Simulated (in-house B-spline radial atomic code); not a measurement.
# Ni⁹⁺: excited configurations

Wanted: excitation energies of Ni⁹⁺ as differences of total energies (ΔSCF).

Program: in-house B-spline radial atomic code version 1. Level of theory: Dirac-Hartree-Fock, average of configuration, Fermi nucleus, basis-set limit. These are calculated values, not measurements, unless marked.

### Step 1. The atom as given

- element: nickel (Z = 28)
- charge: +9
- electrons: 19
- configuration: [Ar] 3d1
- Hamiltonian: Dirac-Coulomb
- nucleus: Fermi, rms radius 3.776 fm

Outer shells as boxes (Hund's rule):

[Ar] 3d1
```
[Ar] core
3d [↑ ][  ][  ][  ][  ]
```

The boxes draw the filling by Hund's rule, which heavy ions in jj coupling don't follow; these runs average over all states of the configuration.

Input settings:

```ini
Z = 28
electrons = 19.0
configuration = [Ar] 3d1
hamiltonian = dirac
method = hf
spin_polarised = False
nucleus = fermi
rms_radius = 3.7757
mass_number = 58
atomic_mass = 57.93534165
speed_of_light = 137.035999084
```

This reference run was done before. Its total energy is -1490.859765 hartree, and its levels are (the highest eight at most):

| orbital | occupation | energy (eV) | <r> (bohr) |
| --- | --- | --- | --- |
| 2s1/2 | 2 | -1284.61 | 0.2428 |
| 2p1/2 | 2 | -1145.11 | 0.2120 |
| 2p3/2 | 4 | -1127.39 | 0.2151 |
| 3s1/2 | 2 | -338.85 | 0.6792 |
| 3p1/2 | 2 | -290.39 | 0.6855 |
| 3p3/2 | 4 | -287.46 | 0.6917 |
| 3d3/2 | 0.4 | -224.46 | 0.6682 |
| 3d5/2 | 0.6 | -224.04 | 0.6699 |

### Step 2. Run with [Ne] 3s2 3p5 3d1 7f1

The settings differ from step 1 so:

```diff
@@ -2,3 +2,3 @@
 electrons = 19.0
-configuration = [Ar] 3d1
+configuration = [Ne] 3s2 3p5 3d1 7f1
 hamiltonian = dirac
```

The program writes no log. Results of the run, from its result record (rounded, main fields):

```text
status: converged
iterations: 9
energy [hartree]: {"total": -1481.35704066, "kinetic": 1507.02507537, "nuclear": -3383.1693307, "coulomb": 447.6797465, "exact_exchange": -52.8925318314}
breit [hartree]: {"gaunt": 0.657424, "retardation": -0.05857937, "frequency_dependence": -0.001868508}
qed [hartree]: {"self_energy": 0.442423, "uehling": -0.0390263, "wichmann_kroll": 0.0002745421}
recoil [hartree]: 0.01091948
total_with_corrections [hartree]: -1480.34547383
orbitals [hartree, bohr; first row names the columns]:
  - ["name", "occ", "eps", "<r>"]
  - ["1s1/2", 2.0, -318.72112, 0.054066]
  - ["2s1/2", 2.0, -48.461053, 0.2425]
  - ["2p1/2", 2.0, -43.345335, 0.21203]
  - ["2p3/2", 4.0, -42.691971, 0.21513]
  - ["3s1/2", 2.0, -13.330548, 0.67054]
  - ["3p1/2", 1.6667, -11.639702, 0.67288]
  - ["3p3/2", 3.3333, -11.528585, 0.67877]
  - ["3d3/2", 0.4, -9.2173516, 0.64812]
  - ["3d5/2", 0.6, -9.201083, 0.6497]
  - ["7f5/2", 0.42857, -1.0501768, 6.523]
  - ["7f7/2", 0.57143, -1.0500793, 6.5238]
sum_r [bohr^k]: {"-1": 120.8277, "1": 13.77531, "2": 52.84682}
energy_minus_base [hartree]: 9.50272442
energy_minus_base_with_corrections [hartree]: 9.49851849
```

It took 1.2 s on 1 thread, shared host.

energy_minus_base is the energy less that of the reference run.

### Step 3. Configuration [Ar] 4s1

The settings differ from step 2 so:

```diff
@@ -2,3 +2,3 @@
 electrons = 19.0
-configuration = [Ne] 3s2 3p5 3d1 7f1
+configuration = [Ar] 4s1
 hamiltonian = dirac
```

From the record:

```text
status: converged
iterations: 8
energy [hartree]: {"total": -1487.85557578, "kinetic": 1513.7122118, "nuclear": -3406.04018285, "coulomb": 458.969704509, "exact_exchange": -54.4973092413}
breit [hartree]: {"gaunt": 0.6638649, "retardation": -0.05943162, "frequency_dependence": -0.001903516}
qed [hartree]: {"self_energy": 0.4433236, "uehling": -0.03909099, "wichmann_kroll": 0.0002749982}
recoil [hartree]: 0.01098573
total_with_corrections [hartree]: -1486.83755261
orbitals [hartree, bohr; first row names the columns]:
  - ["name", "occ", "eps", "<r>"]
  - ["1s1/2", 2.0, -317.98959, 0.054076]
  - ["2s1/2", 2.0, -47.936296, 0.24261]
  - ["2p1/2", 2.0, -42.79681, 0.21179]
  - ["2p3/2", 4.0, -42.145229, 0.21487]
  - ["3s1/2", 2.0, -12.937237, 0.67013]
  - ["3p1/2", 2.0, -11.123458, 0.67499]
  - ["3p3/2", 4.0, -11.011948, 0.68102]
  - ["4s1/2", 1.0, -5.1876925, 1.4772]
sum_r [bohr^k]: {"-1": 121.6445, "1": 8.76788, "2": 7.134801}
energy_minus_base [hartree]: 3.0041893
energy_minus_base_with_corrections [hartree]: 3.00643971
```

Run time: 0.48 s. Hardware: 1 thread, shared host.

Radial density 4πr²n(r) and radial functions P(r) = rR(r):

| r (bohr) | 4πr²n | 3p3/2 | 4s1/2 |
| --- | --- | --- | --- |
| 0.00392 | 2.587 | 0.0041 | 0.0688 |
| 0.00572 | 4.901 | 0.0086 | 0.0944 |
| 0.00835 | 8.875 | 0.0175 | 0.1264 |
| 0.0122 | 15.04 | 0.0353 | 0.1627 |
| 0.0178 | 23.10 | 0.0692 | 0.1966 |
| 0.0260 | 30.92 | 0.1313 | 0.2141 |
| 0.0379 | 34.31 | 0.2356 | 0.1910 |
| 0.0553 | 31.06 | 0.3924 | 0.0984 |
| 0.0807 | 27.34 | 0.5824 | -0.0757 |
| 0.118 | 32.82 | 0.7195 | -0.2812 |
| 0.172 | 38.92 | 0.6278 | -0.3632 |
| 0.251 | 26.95 | 0.1343 | -0.1409 |
| 0.366 | 12.61 | -0.6779 | 0.3357 |
| 0.535 | 14.93 | -1.2907 | 0.5634 |
| 0.780 | 10.94 | -1.1649 | 0.0307 |
| 1.14 | 2.881 | -0.5400 | -0.8180 |
| 1.66 | 0.9039 | -0.1115 | -0.9038 |
| 2.43 | 0.1115 | -0.0073 | -0.3333 |
| 3.54 | 0.001270 | -0.0001 | -0.0356 |
| 5.17 | 4.608e-07 | 0.0000 | -0.0007 |

On the record's full grid the radial density has clear maxima near r = 0.038, 0.17, 0.54 bohr.

X-ray form factor of the spherical density:

| sinθ/λ (1/Å) | f (electrons) |
| --- | --- |
| 0 | 19.000 |
| 0.1 | 18.493 |
| 0.2 | 17.164 |
| 0.3 | 15.433 |
| 0.4 | 13.656 |
| 0.6 | 10.587 |
| 0.8 | 8.403 |
| 1 | 7.040 |
| 1.4 | 5.541 |
| 1.8 | 4.342 |
| 2.5 | 2.620 |
| 4 | 1.306 |
| 6 | 0.893 |

### Step 4. [Ar] 7s1

The settings differ from step 3 so:

```diff
@@ -2,3 +2,3 @@
 electrons = 19.0
-configuration = [Ar] 4s1
+configuration = [Ar] 7s1
 hamiltonian = dirac
```

From the record:

```text
status: converged
iterations: 8
energy [hartree]: {"total": -1483.99736522, "kinetic": 1509.788777, "nuclear": -3388.66338438, "coulomb": 449.23932101, "exact_exchange": -54.3620788493}
breit [hartree]: {"gaunt": 0.6628718, "retardation": -0.05932904, "frequency_dependence": -0.001908749}
qed [hartree]: {"self_energy": 0.4425799, "uehling": -0.03903009, "wichmann_kroll": 0.0002745715}
recoil [hartree]: 0.0109604
total_with_corrections [hartree]: -1482.98094649
orbitals [hartree, bohr; first row names the columns]:
  - ["name", "occ", "eps", "<r>"]
  - ["1s1/2", 2.0, -318.57378, 0.054075]
  - ["2s1/2", 2.0, -48.485699, 0.24259]
  - ["2p1/2", 2.0, -43.35743, 0.21172]
  - ["2p3/2", 4.0, -42.705461, 0.2148]
  - ["3s1/2", 2.0, -13.423874, 0.669]
  - ["3p1/2", 2.0, -11.623037, 0.67256]
  - ["3p3/2", 4.0, -11.510784, 0.67848]
  - ["7s1/2", 1.0, -1.327513, 5.6651]
sum_r [bohr^k]: {"-1": 121.0239, "1": 12.93807, "2": 40.42513}
energy_minus_base [hartree]: 6.86239986
energy_minus_base_with_corrections [hartree]: 6.86304583
```

Wall time 0.49 s (1 thread, shared host).

### Step 5. Configuration [Ar] 6d1

The settings differ from step 4 so:

```diff
@@ -2,3 +2,3 @@
 electrons = 19.0
-configuration = [Ar] 7s1
+configuration = [Ar] 6d1
 hamiltonian = dirac
```

From the record:

```text
status: converged
iterations: 8
energy [hartree]: {"total": -1484.25283427, "kinetic": 1510.03259587, "nuclear": -3390.41205954, "coulomb": 450.485601911, "exact_exchange": -54.358972505}
breit [hartree]: {"gaunt": 0.6627787, "retardation": -0.05933443, "frequency_dependence": -0.001908898}
qed [hartree]: {"self_energy": 0.4424533, "uehling": -0.03901983, "wichmann_kroll": 0.0002744996}
recoil [hartree]: 0.01095796
total_with_corrections [hartree]: -1483.23663296
orbitals [hartree, bohr; first row names the columns]:
  - ["name", "occ", "eps", "<r>"]
  - ["1s1/2", 2.0, -318.50434, 0.054075]
  - ["2s1/2", 2.0, -48.411637, 0.24261]
  - ["2p1/2", 2.0, -43.284599, 0.21173]
  - ["2p3/2", 4.0, -42.632631, 0.21481]
  - ["3s1/2", 2.0, -13.357069, 0.66934]
  - ["3p1/2", 2.0, -11.55765, 0.67287]
  - ["3p3/2", 4.0, -11.445505, 0.6788]
  - ["6d3/2", 0.4, -1.5836645, 4.4485]
  - ["6d5/2", 0.6, -1.5826654, 4.4515]
sum_r [bohr^k]: {"-1": 121.0864, "1": 11.72597, "2": 27.00357}
energy_minus_base [hartree]: 6.60693081
energy_minus_base_with_corrections [hartree]: 6.60735937
```

It took 0.74 s on 1 thread, shared host.

### Step 6. [Ne] 3s2 3p5 3d1 7p1

The settings differ from step 5 so:

```diff
@@ -2,3 +2,3 @@
 electrons = 19.0
-configuration = [Ar] 6d1
+configuration = [Ne] 3s2 3p5 3d1 7p1
 hamiltonian = dirac
```

From the record:

```text
status: converged
iterations: 9
energy [hartree]: {"total": -1481.55990723, "kinetic": 1507.23188592, "nuclear": -3383.83152934, "coulomb": 447.937845165, "exact_exchange": -52.8981089775}
breit [hartree]: {"gaunt": 0.6576576, "retardation": -0.0586224, "frequency_dependence": -0.001869822}
qed [hartree]: {"self_energy": 0.4424195, "uehling": -0.0390257, "wichmann_kroll": 0.000274538}
recoil [hartree]: 0.01091858
total_with_corrections [hartree]: -1480.54815494
orbitals [hartree, bohr; first row names the columns]:
  - ["name", "occ", "eps", "<r>"]
  - ["1s1/2", 2.0, -318.69852, 0.054066]
  - ["2s1/2", 2.0, -48.445164, 0.24251]
  - ["2p1/2", 2.0, -43.328731, 0.21204]
  - ["2p3/2", 4.0, -42.675462, 0.21514]
  - ["3s1/2", 2.0, -13.321126, 0.67056]
  - ["3p1/2", 1.6667, -11.630308, 0.67285]
  - ["3p3/2", 3.3333, -11.519206, 0.67874]
  - ["3d3/2", 0.4, -9.2068149, 0.64817]
  - ["3d5/2", 0.6, -9.1905564, 0.64975]
  - ["7p1/2", 0.33333, -1.2554362, 5.8942]
  - ["7p3/2", 0.66667, -1.2517651, 5.9118]
sum_r [bohr^k]: {"-1": 120.8513, "1": 13.15783, "2": 43.59865}
energy_minus_base [hartree]: 9.29985785
energy_minus_base_with_corrections [hartree]: 9.29583738
```

Wall time 0.96 s (1 thread, shared host).

### Step 7. [Ne] 3s2 3p5 3d1 4s1

The settings differ from step 6 so:

```diff
@@ -2,3 +2,3 @@
 electrons = 19.0
-configuration = [Ne] 3s2 3p5 3d1 7p1
+configuration = [Ne] 3s2 3p5 3d1 4s1
 hamiltonian = dirac
```

From the record:

```text
status: converged
iterations: 8
energy [hartree]: {"total": -1485.48470966, "kinetic": 1511.22965144, "nuclear": -3401.417535, "coulomb": 457.739714018, "exact_exchange": -53.0365401231}
breit [hartree]: {"gaunt": 0.6586107, "retardation": -0.05870191, "frequency_dependence": -0.001863064}
qed [hartree]: {"self_energy": 0.4432816, "uehling": -0.03909647, "wichmann_kroll": 0.0002750339}
recoil [hartree]: 0.01094906
total_with_corrections [hartree]: -1484.47125464
orbitals [hartree, bohr; first row names the columns]:
  - ["name", "occ", "eps", "<r>"]
  - ["1s1/2", 2.0, -318.11201, 0.054066]
  - ["2s1/2", 2.0, -47.894126, 0.24252]
  - ["2p1/2", 2.0, -42.765395, 0.21211]
  - ["2p3/2", 4.0, -42.112502, 0.21521]
  - ["3s1/2", 2.0, -12.831422, 0.67157]
  - ["3p1/2", 1.6667, -11.125786, 0.67529]
  - ["3p3/2", 3.3333, -11.015421, 0.68129]
  - ["3d3/2", 0.4, -8.6943237, 0.65214]
  - ["3d5/2", 0.6, -8.6782731, 0.65374]
  - ["4s1/2", 1.0, -5.179892, 1.479]
sum_r [bohr^k]: {"-1": 121.4794, "1": 8.749865, "2": 7.12113}
energy_minus_base [hartree]: 5.37505542
energy_minus_base_with_corrections [hartree]: 5.37273768
```

Run time: 0.78 s. Hardware: 1 thread, shared host.

### Step 8. Run with [Ne] 3s2 3p5 3d1 4d1

The settings differ from step 7 so:

```diff
@@ -2,3 +2,3 @@
 electrons = 19.0
-configuration = [Ne] 3s2 3p5 3d1 4s1
+configuration = [Ne] 3s2 3p5 3d1 4d1
 hamiltonian = dirac
```

From the record:

```text
status: converged
iterations: 15
energy [hartree]: {"total": -1484.21062179, "kinetic": 1509.87257903, "nuclear": -3397.79567517, "coulomb": 456.649670173, "exact_exchange": -52.9371958225}
breit [hartree]: {"gaunt": 0.6576617, "retardation": -0.05866355, "frequency_dependence": -0.001866513}
qed [hartree]: {"self_energy": 0.4423598, "uehling": -0.03902141, "wichmann_kroll": 0.0002745077}
recoil [hartree]: 0.01092512
total_with_corrections [hartree]: -1483.19895213
orbitals [hartree, bohr; first row names the columns]:
  - ["name", "occ", "eps", "<r>"]
  - ["1s1/2", 2.0, -318.19309, 0.054065]
  - ["2s1/2", 2.0, -47.936318, 0.24257]
  - ["2p1/2", 2.0, -42.819259, 0.2121]
  - ["2p3/2", 4.0, -42.166148, 0.2152]
  - ["3s1/2", 2.0, -12.865719, 0.67223]
  - ["3p1/2", 1.6667, -11.175475, 0.67509]
  - ["3p3/2", 3.3333, -11.065102, 0.68106]
  - ["3d3/2", 0.4, -8.4216646, 0.61485]
  - ["3d5/2", 0.6, -8.4048036, 0.61635]
  - ["4d3/2", 0.4, -4.2856593, 1.6838]
  - ["4d5/2", 0.6, -4.2824955, 1.6858]
sum_r [bohr^k]: {"-1": 121.3501, "1": 8.918845, "2": 7.7644}
energy_minus_base [hartree]: 6.64914329
energy_minus_base_with_corrections [hartree]: 6.64504019
```

It took 1.4 s on 1 thread, shared host.

### Step 9. [Ar] 7d1

The settings differ from step 8 so:

```diff
@@ -2,3 +2,3 @@
 electrons = 19.0
-configuration = [Ne] 3s2 3p5 3d1 4d1
+configuration = [Ar] 7d1
 hamiltonian = dirac
```

From the record:

```text
status: converged
iterations: 8
energy [hartree]: {"total": -1483.80978931, "kinetic": 1509.59022788, "nuclear": -3388.04502271, "coulomb": 448.999296763, "exact_exchange": -54.3542912375}
breit [hartree]: {"gaunt": 0.6627578, "retardation": -0.0593261, "frequency_dependence": -0.00190913}
qed [hartree]: {"self_energy": 0.4424601, "uehling": -0.03902035, "wichmann_kroll": 0.0002745032}
recoil [hartree]: 0.01095599
total_with_corrections [hartree]: -1482.79359653
orbitals [hartree, bohr; first row names the columns]:
  - ["name", "occ", "eps", "<r>"]
  - ["1s1/2", 2.0, -318.58951, 0.054075]
  - ["2s1/2", 2.0, -48.49664, 0.2426]
  - ["2p1/2", 2.0, -43.369726, 0.21172]
  - ["2p3/2", 4.0, -42.717734, 0.2148]
  - ["3s1/2", 2.0, -13.43602, 0.66916]
  - ["3p1/2", 2.0, -11.636501, 0.67263]
  - ["3p3/2", 4.0, -11.524274, 0.67856]
  - ["7d3/2", 0.4, -1.1403197, 6.2878]
  - ["7d5/2", 0.6, -1.1397108, 6.2913]
sum_r [bohr^k]: {"-1": 121.0018, "1": 13.5637, "2": 49.12322}
energy_minus_base [hartree]: 7.04997577
energy_minus_base_with_corrections [hartree]: 7.05039579
```

Run time: 0.75 s. Hardware: 1 thread, shared host.

### Step 10. Energies above the reference

| net move | configuration | energy above the reference (eV) | with Breit, QED, recoil (eV) | largest <r> (bohr) |
| --- | --- | --- | --- | --- |
| 3d → 4s | [Ar] 4s1 | 81.748 | 81.809 | 1.48 |
| 3p → 4s | [Ne] 3s2 3p5 3d1 4s1 | 146.26 | 146.20 | 1.48 |
| 3d → 6d | [Ar] 6d1 | 179.78 | 179.80 | 4.45 |
| 3p → 4d | [Ne] 3s2 3p5 3d1 4d1 | 180.93 | 180.82 | 1.69 |
| 3d → 7s | [Ar] 7s1 | 186.74 | 186.75 | 5.67 |
| 3d → 7d | [Ar] 7d1 | 191.84 | 191.85 | 6.29 |
| 3p → 7p | [Ne] 3s2 3p5 3d1 7p1 | 253.06 | 252.95 | 5.91 |
| 3p → 7f | [Ne] 3s2 3p5 3d1 7f1 | 258.58 | 258.47 | 6.52 |

Quantum defects of the promoted electron, δ = n − ζ/√(−2ε) with ζ = 10 and ε its orbital energy in hartree:

| promotion | δ |
| --- | --- |
| 3d → 4s | 0.895 |
| 3p → 4s | 0.893 |
| 3d → 6d | 0.380 |
| 3p → 4d | 0.584 |
| 3d → 7s | 0.863 |
| 3d → 7d | 0.377 |
| 3p → 7p | 0.683 |
| 3p → 7f | 0.100 |

**Reading.** The energies run from 81.748 eV (3d → 4s) to 258.58 eV (3p → 7f). Koopmans' estimate of the ionisation threshold is 224.04 eV; 2 configurations exceed it by over 2 % and could autoionise. Of those tabulated, the defect is largest for 4s (0.90) and least for 7f (0.10): low angular momentum penetrates the core, high angular momentum stays outside it. Two partly filled shells share a symmetry and can mix in the average, which may lower the energy, for: 3p → 4d; 3p → 7p. These are averages over configurations, without correlation, not spectroscopic levels.
